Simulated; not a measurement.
**C2H4OSi (SMILES OC#C[SiH3]): HSE06/cc-pVDZ**

What is the electronic atomisation energy of C2H4OSi at HSE06/cc-pVDZ? 

The results are computed with an electronic-structure code.

73 further runs of the same task are left out: 73 set aside as unsound or not needed. Runs told in other sessions of the task aren't counted.

## 1. Starting point

C2H4OSi has 8 atoms, charge 0, and is taken as a singlet. As SMILES, `OC#C[SiH3]`. The shape is that of a PBE0-D4/def2-TZVP optimisation.

Bond lengths: O1–C2 1.296 Å, C2–C3 1.208 Å, C3–Si4 1.808 Å, O1–H5 0.965 Å, Si4–H6 1.485 Å, Si4–H7 1.485 Å, Si4–H8 1.485 Å. Angles: O1–C2–C3 176.6°, C2–C3–Si4 179.5°, C2–O1–H5 110.6°, C3–Si4–H6 110.5°, C3–Si4–H7 109.4°, C3–Si4–H8 110.4°, H6–Si4–H7 108.9°, H6–Si4–H8 108.8°, H7–Si4–H8 108.9°.

## 2. A single-point energy at HSE06/cc-pVDZ

The input, input.yaml:

```yaml
crystal:
  periodic: [false, false, false]
  atoms:
    - {symbol: O, position_ang: [2.579200, 0.927900, 0.488100]}
    - {symbol: C, position_ang: [1.380900, 0.489600, 0.263100]}
    - {symbol: C, position_ang: [0.263000, 0.053700, 0.119800]}
    - {symbol: Si, position_ang: [-1.409600, -0.594800, -0.108400]}
    - {symbol: H, position_ang: [2.920800, 1.394400, -0.284700]}
    - {symbol: H, position_ang: [-2.349500, 0.046300, 0.846200]}
    - {symbol: H, position_ang: [-1.863400, -0.311200, -1.494000]}
    - {symbol: H, position_ang: [-1.429300, -2.063000, 0.114200]}
basis:
  gaussian:
    orbitals: cc-pVDZ
hamiltonian:
  xc: {name: HSE06}
accuracy: high
output: {orbitals: {seedname: orbitals}}
magnetization:
  spin_polarized: false
  initial_magnetization: 0
```

Run with:

```console
dft run input.yaml --threads 1 --pin off --max-ram 2610MiB --events-out events.jsonl --progress --plain --runs-dir runs
```

What it wrote:

```text
Warning: RAYON_NUM_THREADS=1 ignored (pool sized by the plan → 1); use --threads N
Functional definition: HSE06
  name "HSE06"
  parameter a = 0.25
  parameter omega = 0.11/bohr
  exchange = pbe_x - a*pbe_x_sr(omega) + a*exact_x_sr(omega)
  correlation = pbe_c
1782 factors; integrals over basis functions are off by at most 3.8e-9 eV
97 factors; integrals over basis functions are off by at most 1.7e-9 eV
mean field evaluation 1: about -12048.4267 eV, gradient 4.3e1 eV
mean field evaluation 2: about -12045.4202 eV, gradient 5.3e1 eV
mean field evaluation 4: about -12052.8514 eV, gradient 2.5e0 eV
mean field evaluation 8: about -12053.0593 eV, gradient 3.9e-1 eV
mean field evaluation 16: about -12053.0597 eV, gradient 1.0e-5 eV
mean field -12053.05966666 eV, -442.9417728923 hartree, gradient 1.8e-8 eV, S^2 0.000000; 0 other end points of the search recorded, 0 dependent functions left out
reference -12053.05967001 eV, -442.9417730157 hartree; 19, 19 occupied and 61, 61 virtual orbitals, 1782 factors
Total energy: -12053.05967001 eV, -442.9417730157 hartree
```

Wall time 6.9 s (1 thread of Arm Neoverse V1, shared host); peak memory 0.24 GiB.

## 3. The C atom

The input, job.yaml:

```yaml
crystal:
  periodic: [false, false, false]
  atoms:
    - {symbol: C, position_ang: [0.000000, 0.000000, 0.000000]}
basis:
  gaussian:
    orbitals: cc-pVDZ
magnetization:
  spin_polarized: true
  initial_magnetization: 2
hamiltonian:
  xc: {name: HSE06}
accuracy: high
```

Run the same way, it converges to -37.79669 Eh (log not shown).

## 4. The H atom

The input, in.yaml:

```yaml
crystal:
  periodic: [false, false, false]
  atoms:
    - {symbol: H, position_ang: [0.000000, 0.000000, 0.000000]}
basis:
  gaussian:
    orbitals: cc-pVDZ
magnetization:
  spin_polarized: true
  initial_magnetization: 1
hamiltonian:
  xc: hse06
accuracy: high
```

Run the same way, it converges to -0.50000 Eh (log not shown).

## 5. The O atom

The input, in.yaml:

```yaml
crystal:
  periodic: [false, false, false]
  atoms:
    - {symbol: O, position_ang: [0.000000, 0.000000, 0.000000]}
basis:
  gaussian:
    orbitals: cc-pVDZ
magnetization:
  spin_polarized: true
  initial_magnetization: 2
hamiltonian:
  xc: hse06
accuracy: high
```

Run the same way, it converges to -74.98977 Eh (log not shown).

## 6. The Si atom

The input, input.yaml:

```yaml
crystal:
  periodic: [false, false, false]
  atoms:
    - {symbol: Si, position_ang: [0.000000, 0.000000, 0.000000]}
basis:
  gaussian:
    orbitals: cc-pVDZ
accuracy: high
hamiltonian:
  xc: hse06
magnetization:
  spin_polarized: true
  initial_magnetization: 2
```

Run the same way, it converges to -289.24089 Eh (log not shown).

## 7. Summary of results

At HSE06/cc-pVDZ:

```
                     quantity          value
       molecule: total energy  -442.94177 Eh
        molecule: HOMO energy       -6.73 eV
        molecule: LUMO energy        0.13 eV
      molecule: HOMO–LUMO gap        6.86 eV
         C atom: total energy   -37.79669 Eh
                 C atom: ⟨S²⟩          2.003
         H atom: total energy    -0.50000 Eh
                 H atom: ⟨S²⟩          0.750
         O atom: total energy   -74.98977 Eh
                 O atom: ⟨S²⟩          2.002
        Si atom: total energy  -289.24089 Eh
                Si atom: ⟨S²⟩          2.004
electronic atomisation energy      30.415 eV
```

Taking the molecule apart into free atoms costs 30.41 eV (701 kcal/mol), before zero-point energy and without spin-orbit coupling.
